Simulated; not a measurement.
# PbF4: the cost of one run

Method: DFT PBE+D3(BJ), scalar-relativistic, plane waves, PAW.

1 further run of the same task is left out (it didn't finish).

**1. The structure to begin with**

Symmetry: I4/mmm, No. 139, tetragonal system. The conventional cell has a = 4.247 Å, b = 4.247 Å, c = 8.030 Å, α = 90.00°, β = 90.00°, γ = 90.00°. Pb (site symmetry 4/mmm) has 6 F at 1.97 to 2.12 Å as nearest neighbours. F (site symmetry 4mm) has 1 Pb at 1.97 Å as nearest neighbours. F (site symmetry mmm) is surrounded by 2 Pb at 2.12 Å.

Coordinates:

```cif
data_structure
_symmetry_space_group_name_H-M 'I4/mmm'
_symmetry_Int_Tables_number 139
_cell_length_a 4.2470
_cell_length_b 4.2470
_cell_length_c 8.0300
_cell_angle_alpha 90.000
_cell_angle_beta 90.000
_cell_angle_gamma 90.000
_cell_volume 144.84
loop_
_atom_site_label
_atom_site_type_symbol
_atom_site_symmetry_multiplicity
_atom_site_Wyckoff_symbol
_atom_site_fract_x
_atom_site_fract_y
_atom_site_fract_z
_atom_site_occupancy
Pb1 Pb 2 a 0.00000 0.00000 0.00000 1
F1 F 4 e 0.00000 0.00000 0.24500 1
F2 F 4 c 0.00000 0.50000 0.00000 1
```

The structure comes from the Crystallography Open Database.

**2. Probe: one point at the start**

The input, input.yaml:

```yaml
crystal:
  lattice:
    - [-2.1235, 2.1235, 4.015]
    - [2.1235, -2.1235, 4.015]
    - [2.1235, 2.1235, -4.015]
  atoms:
    - { symbol: Pb, position: [0.0, 0.0, 0.0] }
    - { symbol: F, position: [0.245, 0.245, 0.0] }
    - { symbol: F, position: [0.755, 0.755, 0.0] }
    - { symbol: F, position: [0.5, 0.0, 0.5] }
    - { symbol: F, position: [0.0, 0.5, 0.5] }
basis:
  ecutwfc: 420
kpoints:
  mp_grid: { grid: [6, 6, 6] }
hamiltonian:
  xc: pbe
  dispersion: d3bj
scf:
  occupations: { method: gaussian, width: 0.1 }
output:
  forces: true
  stress: true
  eigenvalues: true
```

Started as:

```sh
$ dft run input.yaml --threads 1 --pin off --max-ram 1228MiB --backend cpu --events-out ev --progress --plain --runs-dir out
```

**Question.** How long does this run take on 1 thread of AMD EPYC 7R43 (Zen 3), shared host, and how much memory does it need?

About 3.3 s, with a peak of 0.41 GiB.
